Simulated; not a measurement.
# Zn3SeS2: further runs on a relaxed guess, part 2 of 2

The task, for Zn3SeS2: see whether it has a gap, which orbitals make up the states near it and how charge is shared, tighten the relaxation, compute its phonons and get the carriers' masses.

DFT PBE, scalar-relativistic, plane waves, PAW.

## 4. Force constants and dispersion

input.yaml

```yaml
crystal:
  lattice:
    - [3.9165018432, 0.0, 0.0]
    - [-1.9582509216, 3.3917900902, 0.0]
    - [0.0, 0.0, 9.6028549065]
  atoms:
    - { symbol: Zn, position: [0.0, 0.0, 0.0096590726] }
    - { symbol: Zn, position: [0.6666666667, 0.3333333333, 0.3333869005] }
    - { symbol: Zn, position: [0.3333333333, 0.6666666667, 0.6564389155] }
    - { symbol: Se, position: [0.0, 0.0, 0.7514901916] }
    - { symbol: S, position: [0.6666666667, 0.3333333333, 0.0874452629] }
    - { symbol: S, position: [0.3333333333, 0.6666666667, 0.4115796569] }
basis:
  ecutwfc: 420
kpoints:
  mp_grid: { grid: [12, 12, 4] }
hamiltonian:
  xc: pbe
scf:
  occupations: { method: fixed }
output:
  eigenvalues: true
phonons:
  method: dfpt
  dielectric: true
  rigid_motions: translations
  eigenvectors: true
  qmesh: [2, 2, 1]
  temperatures: { t_max: 1000, t_step: 100 }
  qpath:
    path:
      - [[0.0, 0.0, 0.0], [0.5, 0.0, 0.0], [0.33333333, 0.33333333, 0.0], [0.0, 0.0, 0.0], [0.0, 0.0, 0.5], [0.5, 0.0, 0.5], [0.33333333, 0.33333333, 0.5], [0.0, 0.0, 0.5]]
      - [[0.5, 0.0, 0.5], [0.5, 0.0, 0.0]]
      - [[0.33333333, 0.33333333, 0.5], [0.33333333, 0.33333333, 0.0]]
    npoints: 8
```

Run with:

```
$ dft run input.yaml --threads 1 --pin off --max-ram 2560MiB --backend cpu --events-out ev --progress --plain --runs-dir out
```

The program printed:

```text
Warning: phonons: the dynamical matrix that this run interpolates holds no multipole term above the dipole-dipole one, and a site of this crystal is no centre of inversion, so its interpolated transverse optical and acoustic branches and sound speeds can stay off near Gamma, and the density of states and the thermodynamics with them. What a run solves at a wave vector of phonons.qpoints, Gamma apart, where the deck admits one, is free of this, and under fd what a larger phonons.supercell samples
Warning: RAYON_NUM_THREADS=1 ignored (pool sized by the plan → 1); use --threads N
Engine: dft, x86_64-unknown-linux-gnu
Pseudopotentials: kind: paw
Pseudopotential: Zn, paw, valence charge 12, recommended cutoff 420 eV (normal), Zn.paw
Pseudopotential: Se, paw, valence charge 16, recommended cutoff 420 eV (normal), Se.paw
Pseudopotential: S, paw, valence charge 6, recommended cutoff 420 eV (normal), S.paw
Functional definition: PBE
  parameter kappa = 0.804
  parameter beta = 0.06672455060314922
  exchange = pbe_x(kappa = kappa, mu = beta*pi^2/3)
  correlation = pbe_c(beta = beta)
Crystal: 6 atoms, lattice volume = 127.564 Å³
Basis set: ecut = 420 eV, 2553 PW (Γ), exchange–correlation on 54×54×144 points (8 copies of the dense FFT grid, shifted against one another)
Bands: 39, of which v1, the nominal top of the filled ones, is band 32 counted from 1 (31 counted from 0)
Symmetry: 6 space group operations
k-points: 164 of 576 (irreducible under 2 space group operations, time reversal used)
Non-local potential: Zn, projectors of the file, l = 0: 2, l = 1: 2, l = 2: 3, l = 3: 1
Non-local potential: Se, projectors of the file, l = 0: 2, l = 1: 2, l = 2: 3, l = 3: 1
Non-local potential: S, projectors of the file, l = 0: 2, l = 1: 2, l = 2: 2
PAW form: soft (Blöchl's): semilocal exchange-correlation on the pseudo side does not see the compensation charge
PAW one-centre angular grid: Zn, 590 points (default); XC on 64 Gauss nodes
PAW one-centre angular grid: Se, 590 points (default); XC on 64 Gauss nodes
PAW one-centre angular grid: S, 110 points (default); XC on 64 Gauss nodes
Initial density: superposition of atomic densities (neutral atoms: chi_scale 0, normalization atom), corrected by the library's trained network
Initial wavefunctions: pseudopotential atomic-orbital guess
Functional: x = pbe(κ = 0.804, μ = 0.2195149727645171), c = pbe(β = 0.06672455060314922)
SCF iter   1: F=—  HF=-17234.939092 eV  |F-HF|=—  |Δ(HF+E_count)|=         —  Δρ=7.44e-4  dr2=1.18e-3  ethr=1.77e-3  ⟨swp⟩=5.1  Hψ=24224  notcnv=0  defer=779
preconditioner: auto → Resta (q_TF=auto, 2.432 Å⁻¹)  ε∞=6.1  [insulator: Δε(μ)=1.418 eV  Ē_g=10.697 eV  n_scr=36 (ndim 8)  ℏωp=24.2 eV  f_vac=0.063  ε∞_Penn≈6.1]
SCF iter   2: F=—  HF=-17234.938872 eV  |F-HF|=—  |Δ(HF+E_count)|=   2.19e-4  Δρ=4.49e-4  dr2=3.88e-4  ethr=1.84e-6  ⟨swp⟩=2.0  Hψ=13261  notcnv=0  defer=820
SCF iter   3: F=—  HF=-17234.938949 eV  |F-HF|=—  |Δ(HF+E_count)|=   7.73e-5  Δρ=3.02e-4  dr2=6.50e-5  ethr=6.07e-7  ⟨swp⟩=2.0  Hψ=11646  notcnv=0  defer=819
SCF iter   4: F=—  HF=-17234.938899 eV  |F-HF|=—  |Δ(HF+E_count)|=   5.02e-5  Δρ=8.74e-5  dr2=1.24e-5  ethr=1.02e-7  ⟨swp⟩=2.0  Hψ=11319  notcnv=0  defer=406
SCF iter   5: F=—  HF=-17234.938901 eV  |F-HF|=—  |Δ(HF+E_count)|=   2.06e-6  Δρ=4.20e-5  dr2=4.14e-6  ethr=1.94e-8  ⟨swp⟩=2.0  Hψ=11319  notcnv=0  defer=338
SCF iter   6: F=—  HF=-17234.938902 eV  |F-HF|=—  |Δ(HF+E_count)|=   2.61e-7  Δρ=2.27e-5  dr2=1.33e-6  ethr=6.47e-9  ⟨swp⟩=2.0  Hψ=11319  notcnv=0  defer=329
SCF iter   7: F=—  HF=-17234.938902 eV  |F-HF|=—  |Δ(HF+E_count)|=   5.28e-7  Δρ=8.90e-6  dr2=1.67e-7  ethr=2.08e-9  ⟨swp⟩=2.1  Hψ=10524  notcnv=0  defer=329
SCF iter   8: F=—  HF=-17234.938902 eV  |F-HF|=—  |Δ(HF+E_count)|=   1.07e-7  Δρ=5.99e-6  dr2=3.39e-8  ethr=2.61e-10  ⟨swp⟩=2.0  Hψ=11318  notcnv=0  defer=330
SCF iter   9: F=—  HF=-17234.938902 eV  |F-HF|=—  |Δ(HF+E_count)|=   7.92e-9  Δρ=2.31e-6  dr2=6.80e-9  ethr=5.29e-11  ⟨swp⟩=2.0  Hψ=10007  notcnv=0  defer=330
SCF iter  10: F=—  HF=-17234.938902 eV  |F-HF|=—  |Δ(HF+E_count)|=   2.48e-9  Δρ=4.37e-7  dr2=3.81e-10  ethr=1.06e-11  ⟨swp⟩=2.0  Hψ=10274  notcnv=0  defer=330
SCF iter  11: F=-17234.938902 eV  HF=-17234.938902 eV  |F-HF|=4.37e-11  |Δ(HF+E_count)|=  4.55e-10  Δρ=1.20e-7  dr2=2.81e-11  ethr=1.00e-12  ⟨swp⟩=12.3  Hψ=41567  notcnv=0
SCF 1 converged in 11 iterations: F = -17234.938902 eV  dr2 = 2.81e-11
DFPT response loops at Γ: preconditioner auto → Resta (q_TF=auto, 2.432 Å⁻¹)  ε∞=6.5 (no band partly filled); β = 1.00, the filter's whole step (`scf.mixing.beta` (0.50) is not read by the response loops at its default; to damp them type it under 1.00, their step now; it binds the ground state too); Broyden in place of MSR1
the response loops of the zone centre start from zero, take more passes and end by a threshold: the memory limit or budget leaves too little room for the subspace of the ground state's own states beside the solves, or none could be made (phonons.method)
```

Run time: 21 min. Hardware: 1 thread of Intel Xeon at 2.70GHz, shared host.

The run hit its time limit, so its numbers aren't used.

## 5. Phonons at the zone centre

input.yaml, as its differences from that of step 4:

```diff
@@ -27,9 +27 @@
   eigenvectors: true
-  qmesh: [2, 2, 1]
-  temperatures: { t_max: 1000, t_step: 100 }
-  qpath:
-    path:
-      - [[0.0, 0.0, 0.0], [0.5, 0.0, 0.0], [0.33333333, 0.33333333, 0.0], [0.0, 0.0, 0.0], [0.0, 0.0, 0.5], [0.5, 0.0, 0.5], [0.33333333, 0.33333333, 0.5], [0.0, 0.0, 0.5]]
-      - [[0.5, 0.0, 0.5], [0.5, 0.0, 0.0]]
-      - [[0.33333333, 0.33333333, 0.5], [0.33333333, 0.33333333, 0.0]]
-    npoints: 8
```

Run with:

```
$ dft run input.yaml --threads 1 --pin off --max-ram 2560MiB --backend cpu --events-out ev --progress --plain --runs-dir out
```

The program printed:

```text
Warning: RAYON_NUM_THREADS=1 ignored (pool sized by the plan → 1); use --threads N
[... 10 set-up lines as earlier in the session ...]
Crystal: 6 atoms, lattice volume = 127.564 Å³
Basis set: ecut = 420 eV, 2553 PW (Γ), exchange–correlation on 54×54×144 points (8 copies of the dense FFT grid, shifted against one another)
Bands: 39, of which v1, the nominal top of the filled ones, is band 32 counted from 1 (31 counted from 0)
[... 1 set-up line as earlier in the session ...]
k-points: 164 of 576 (irreducible under 2 space group operations, time reversal used)
[... 10 set-up lines as earlier in the session ...]
SCF iter   1: F=—  HF=-17234.939092 eV  |F-HF|=—  |Δ(HF+E_count)|=         —  Δρ=7.44e-4  dr2=1.18e-3  ethr=1.77e-3  ⟨swp⟩=5.1  Hψ=24224  notcnv=0  defer=779
preconditioner: auto → Resta (q_TF=auto, 2.432 Å⁻¹)  ε∞=6.1  [insulator: Δε(μ)=1.418 eV  Ē_g=10.697 eV  n_scr=36 (ndim 8)  ℏωp=24.2 eV  f_vac=0.063  ε∞_Penn≈6.1]
SCF iter   2: F=—  HF=-17234.938872 eV  |F-HF|=—  |Δ(HF+E_count)|=   2.19e-4  Δρ=4.49e-4  dr2=3.88e-4  ethr=1.84e-6  ⟨swp⟩=2.0  Hψ=13261  notcnv=0  defer=820
SCF iter   3: F=—  HF=-17234.938949 eV  |F-HF|=—  |Δ(HF+E_count)|=   7.73e-5  Δρ=3.02e-4  dr2=6.50e-5  ethr=6.07e-7  ⟨swp⟩=2.0  Hψ=11646  notcnv=0  defer=819
SCF iter   4: F=—  HF=-17234.938899 eV  |F-HF|=—  |Δ(HF+E_count)|=   5.02e-5  Δρ=8.74e-5  dr2=1.24e-5  ethr=1.02e-7  ⟨swp⟩=2.0  Hψ=11319  notcnv=0  defer=406
SCF iter   5: F=—  HF=-17234.938901 eV  |F-HF|=—  |Δ(HF+E_count)|=   2.06e-6  Δρ=4.20e-5  dr2=4.14e-6  ethr=1.94e-8  ⟨swp⟩=2.0  Hψ=11319  notcnv=0  defer=338
SCF iter   6: F=—  HF=-17234.938902 eV  |F-HF|=—  |Δ(HF+E_count)|=   2.61e-7  Δρ=2.27e-5  dr2=1.33e-6  ethr=6.47e-9  ⟨swp⟩=2.0  Hψ=11319  notcnv=0  defer=329
SCF iter   7: F=—  HF=-17234.938902 eV  |F-HF|=—  |Δ(HF+E_count)|=   5.28e-7  Δρ=8.90e-6  dr2=1.67e-7  ethr=2.08e-9  ⟨swp⟩=2.1  Hψ=10524  notcnv=0  defer=329
SCF iter   8: F=—  HF=-17234.938902 eV  |F-HF|=—  |Δ(HF+E_count)|=   1.07e-7  Δρ=5.99e-6  dr2=3.39e-8  ethr=2.61e-10  ⟨swp⟩=2.0  Hψ=11318  notcnv=0  defer=330
SCF iter   9: F=—  HF=-17234.938902 eV  |F-HF|=—  |Δ(HF+E_count)|=   7.92e-9  Δρ=2.31e-6  dr2=6.80e-9  ethr=5.29e-11  ⟨swp⟩=2.0  Hψ=10007  notcnv=0  defer=330
SCF iter  10: F=—  HF=-17234.938902 eV  |F-HF|=—  |Δ(HF+E_count)|=   2.48e-9  Δρ=4.37e-7  dr2=3.81e-10  ethr=1.06e-11  ⟨swp⟩=2.0  Hψ=10274  notcnv=0  defer=330
SCF iter  11: F=-17234.938902 eV  HF=-17234.938902 eV  |F-HF|=4.37e-11  |Δ(HF+E_count)|=  4.55e-10  Δρ=1.20e-7  dr2=2.81e-11  ethr=1.00e-12  ⟨swp⟩=12.3  Hψ=41567  notcnv=0
SCF 1 converged in 11 iterations: F = -17234.938902 eV  dr2 = 2.81e-11
DFPT response loops at Γ: preconditioner auto → Resta (q_TF=auto, 2.432 Å⁻¹)  ε∞=6.5 (no band partly filled); β = 1.00, the filter's whole step (`scf.mixing.beta` (0.50) is not read by the response loops at its default; to damp them type it under 1.00, their step now; it binds the ground state too); Broyden in place of MSR1
the response loops of the zone centre start from zero, take more passes and end by a threshold: the memory limit or budget leaves too little room for the subspace of the ground state's own states beside the solves, or none could be made (phonons.method)
```

Wall time 7.1 min (1 thread of Intel Xeon at 2.70GHz, shared host).

It was stopped at the time limit.

## 6. Band edges anywhere in the zone

input.yaml

```yaml
crystal:
  lattice:
    - [3.9172797046, 0.0, 0.0]
    - [-1.9586398523, 3.3924637379, 0.0]
    - [0.0, 0.0, 9.5996214182]
  atoms:
    - { symbol: Zn, position: [0.0, 0.0, 0.0095914769] }
    - { symbol: Zn, position: [0.6666666667, 0.3333333333, 0.3334867038] }
    - { symbol: Zn, position: [0.3333333333, 0.6666666667, 0.6565061407] }
    - { symbol: Se, position: [0.0, 0.0, 0.7514401533] }
    - { symbol: S, position: [0.6666666667, 0.3333333333, 0.0874182464] }
    - { symbol: S, position: [0.3333333333, 0.6666666667, 0.4115572789] }
basis:
  ecutwfc: 420
kpoints:
  mp_grid: { grid: [12, 12, 4] }
  band_path: { path: [VBM, CBM], npoints: 2 }
hamiltonian:
  xc: pbe
scf:
  occupations: { method: gaussian, width: 0.02 }
output:
  forces: false
  stress: false
  eigenvalues: true
checkpoint:
  read: start.run
  write: ck
  compress: false
  write_wavefunctions: false
  write_every: 100000
```

Run with:

```
$ dft run input.yaml --threads 1 --pin off --max-ram 2560MiB --backend cpu --events-out ev --progress --plain --runs-dir out
```

The program printed, cut to the lines that bear on the results:

```text
Warning: checkpoint.read: basis.xc_grid differs: saved 2, current 1 (points along each axis for each point of the dense box; where the key is left out runs that use forces, runs that use the stress, dielectric runs by a finite field, finite-displacement phonons, runs of [...]
Warning: RAYON_NUM_THREADS=1 ignored (pool sized by the plan → 1); use --threads N
[...]
[... 5 set-up lines as earlier in the session ...]
[...]
Crystal: 6 atoms, lattice volume = 127.572 Å³
Basis set: ecut = 420 eV, 2553 PW (Γ)
Bands: 39, of which v1, the nominal top of the filled ones, is band 32 counted from 1 (31 counted from 0)
[... 2 set-up lines as earlier in the session ...]
k-points: 69 of 576 (time reversal used)
[...]
SCF iter   1: F=—  HF=-17234.938985 eV  |F-HF|=—  |Δ(HF+E_count)|=         —  Δρ=7.53e-6  dr2=7.94e-8  ethr=8.64e-8  ⟨swp⟩=3.0  Hψ=19032  notcnv=0
[...]
SCF iter   2: F=-17234.938985 eV  HF=-17234.938985 eV  |F-HF|=4.94e-8  |Δ(HF+E_count)|=   4.23e-8  Δρ=4.60e-6  dr2=3.86e-8  ethr=1.24e-10  ⟨swp⟩=4.6  Hψ=7581  notcnv=0
[...]
NSCF: frozen V_eff on 34 k-points
NSCF: frozen V_eff on 34 k-points
NSCF: frozen V_eff on 34 k-points
NSCF: frozen V_eff on 4 k-points
NSCF: frozen V_eff on 4 k-points
NSCF: frozen V_eff on 4 k-points
NSCF: frozen V_eff on 4 k-points
NSCF: frozen V_eff on 4 k-points
NSCF: frozen V_eff on 3 k-points
SCF converged after 2 iterations
Free energy (F): -17234.938985 eV
[...]
E sigma→0 (E₀):  -17234.938985 eV
Fermi energy:    6.772994 eV
[...]
--- Band table (eV; the first three rows and the last of 69) ---
[...]
```

Wall time 37 s (1 thread of Intel Xeon at 2.70GHz, shared host); peak memory 0.53 GiB.

start.run is the saved state of the run that this one goes on from.

## 7. Eigenvalues a small step from each edge

input.yaml, as its differences from that of step 6:

```diff
@@ -16,3 +16,2 @@
   mp_grid: { grid: [12, 12, 4] }
-  band_path: { path: [VBM, CBM], npoints: 2 }
 hamiltonian:
@@ -25,2 +24,35 @@
   eigenvalues: true
+  eigenstates:
+    kpoints:
+      - [0.0, 0.0, 0.0]
+      - [0.012469089, -0.006234544, 0.0]
+      - [-0.012469089, 0.006234544, 0.0]
+      - [0.0, 0.010798547, 0.0]
+      - [0.0, -0.010798547, 0.0]
+      - [0.0, 0.0, 0.030556544]
+      - [0.0, 0.0, -0.030556544]
+      - [0.008816977, 0.003227238, 0.0]
+      - [-0.008816977, -0.003227238, 0.0]
+      - [0.008816977, -0.004408489, 0.021606739]
+      - [-0.008816977, 0.004408489, -0.021606739]
+      - [0.0, 0.007635726, 0.021606739]
+      - [0.0, -0.007635726, -0.021606739]
+      - [0.007199032, 0.002635028, 0.017641829]
+      - [-0.007199032, -0.002635028, -0.017641829]
+      - [0.0, 0.0, 0.0]
+      - [0.012469089, -0.006234544, 0.0]
+      - [-0.012469089, 0.006234544, 0.0]
+      - [0.0, 0.010798547, 0.0]
+      - [0.0, -0.010798547, 0.0]
+      - [0.0, 0.0, 0.030556544]
+      - [0.0, 0.0, -0.030556544]
+      - [0.008816977, 0.003227238, 0.0]
+      - [-0.008816977, -0.003227238, 0.0]
+      - [0.008816977, -0.004408489, 0.021606739]
+      - [-0.008816977, 0.004408489, -0.021606739]
+      - [0.0, 0.007635726, 0.021606739]
+      - [0.0, -0.007635726, -0.021606739]
+      - [0.007199032, 0.002635028, 0.017641829]
+      - [-0.007199032, -0.002635028, -0.017641829]
+    e_range: [-2.933873, 2.933873]
 checkpoint:
```

Run with:

```
$ dft run input.yaml --threads 1 --pin off --max-ram 2560MiB --backend cpu --events-out ev --progress --plain --runs-dir out
```

The program printed:

```text
[... 32 lines left out ...]
SCF 1 converged in 2 iterations: F = -17234.938985 eV  dr2 = 3.86e-8
NSCF: frozen V_eff on 30 k-points
SCF converged after 2 iterations
Free energy (F): -17234.938985 eV
Harris-Foulkes:  -17234.938985 eV  (|F-HF|=4.94e-8)
Internal energy: -17234.938985 eV  (E = F + TS)
E sigma→0 (E₀):  -17234.938985 eV
Fermi energy:    6.772994 eV
--- Per-component energies (eV) ---
  E_band       = -388.925465
  E_kinetic    = 724.796829
  E_local      = -9022.836670  (includes V_loc(G=0)·N_el)
  E_nonlocal   = 1304.459935
  E_hartree    = 4008.444716
  E_xc         = -709.200065
  E_vxc        = -427.916552  (∫ρ·V_xc dr)
  E_paw        = -8597.224405  (= ΣΔE_a)
  E_vpaw       = -984.320283  (= ΣTr[D̂ρ^β])
  E_aug_tail   = -0.001588  (compensation charges beyond the density's cutoff)
  E_ewald      = -4943.377737
  E_smearing   = -0.000000  (= −TS)
  E_closure    = -0.000000  (closes the sum)
  Σ components = -17234.938985   (vs F -17234.938985, Δ=0.00e0)
--- Band table (eV; the first three rows and the last of 69) ---
  k-point 0: bands = ["-40.6439", "-40.6385", "-40.6385", "-40.6271", "-40.6271", "-7.1911", "-6.5956", "-6.5874", "-0.5384", "-0.5384", "-0.5170", "-0.4760", "-0.4760", "-0.3449", "-0.3102", "-0.3102", "-0.2868", "-0.1099", "-0.1099", "-0.1044", "-0.1044", "0.0146", "0.0146", "1.8793", "2.0143", "4.9015", "4.9015", "5.2105", "5.2105", "5.7816", "6.0560", "6.0560", "7.4898", "8.7454", "9.1651", "11.9859", "11.9859", "12.0220", "12.5050"]
  k-point 1: bands = ["-40.6439", "-40.6385", "-40.6385", "-40.6271", "-40.6271", "-7.1438", "-6.8060", "-6.4208", "-0.5348", "-0.5348", "-0.5220", "-0.4796", "-0.4796", "-0.4218", "-0.3116", "-0.3116", "-0.1150", "-0.1150", "-0.1015", "-0.0985", "-0.0985", "0.0152", "0.0152", "1.1277", "2.9561", "4.8694", "4.8694", "5.1603", "5.2669", "5.2669", "6.0265", "6.0265", "7.9879", "8.7164", "9.1452", "11.9071", "12.0941", "12.0941", "12.4648"]
  k-point 2: bands = ["-40.6439", "-40.6385", "-40.6385", "-40.6271", "-40.6271", "-7.0317", "-6.9803", "-6.3551", "-0.5305", "-0.5305", "-0.5274", "-0.4838", "-0.4838", "-0.4476", "-0.3129", "-0.3129", "-0.1175", "-0.1175", "-0.0951", "-0.0951", "0.0158", "0.0158", "0.1060", "0.7062", "3.9809", "4.1586", "4.8439", "4.8439", "5.3197", "5.3197", "5.9944", "5.9944", "8.5556", "8.5859", "9.0626", "11.7970", "12.2058", "12.2837", "12.2837"]
  k-point 68: bands = ["-40.6437", "-40.6386", "-40.6385", "-40.6269", "-40.6269", "-6.1879", "-6.1766", "-6.0677", "-0.4163", "-0.4034", "-0.3816", "-0.3049", "-0.3004", "-0.2799", "-0.1439", "-0.1438", "-0.1417", "-0.0868", "-0.0371", "-0.0120", "0.1638", "0.2113", "0.2360", "1.1718", "1.1773", "1.3883", "2.9717", "2.9810", "3.3640", "3.9157", "3.9167", "4.2073", "10.7894", "10.8340", "10.9502", "11.4045", "11.5396", "11.8063", "12.9621"]
```

Run time: 26 s. Hardware: 1 thread of Intel Xeon at 2.70GHz, shared host; peak memory 0.53 GiB.

The search puts the valence top at k = (0.000, 0.000, 0.000) and the conduction bottom at (0.000, 0.000, 0.000), 1.43 eV apart.

Effective masses from the curvature, by central differences over 0.02 1/Å, in electron masses along Cartesian directions (n/a: flat, of the wrong sign, or not an extremum):

```tsv
carrier	band	x	y	z	[110]	[101]	[011]	[111]
hole	32	0.94	0.94	2.97	0.94	1.47	1.03	1.58
hole	31	0.13	0.13	2.97	0.13	0.24	0.26	0.18
electron	33	0.14	0.14	0.14	0.14	0.14	0.14	0.14
```

Spin-orbit coupling is left out. With atoms this heavy it splits and remixes the bands at the edges, so these masses, of holes above all, would change.

## 8. What came out

What follows sums up all 2 parts.

```
                                     quantity                                            value
                                          gap                      1.43 eV, direct on the path
                                Bader charges  Zn +0.77 to +0.89, Se -0.75, S -0.89 to -0.88 e
                            gap over the zone                                  1.43 eV, direct
valence top, conduction bottom (fractional k)     (0.000, 0.000, 0.000), (0.000, 0.000, 0.000)
                                  hole masses     0.13 to 2.97 m0 along the directions sampled
                              electron masses     0.14 to 0.14 m0 along the directions sampled
```

What this shows: The gap is 1.43 eV, with the valence top at Γ and the conduction bottom at Γ on the path. Of the projected weight, the top eV of the valence band is Se 4p (54 %) and S 3p (38 %), and the lowest eV of the conduction band Zn 4s (58 %) and S 3s (19 %). Bader charges reach 0.9 e, yet ELF peaks on the S–Zn line (0.90): the bond is polar, with a covalent part. Electron masses come out at 0.14 and hole masses at 0.13 to 2.97 m0. These cover the sampled directions only.
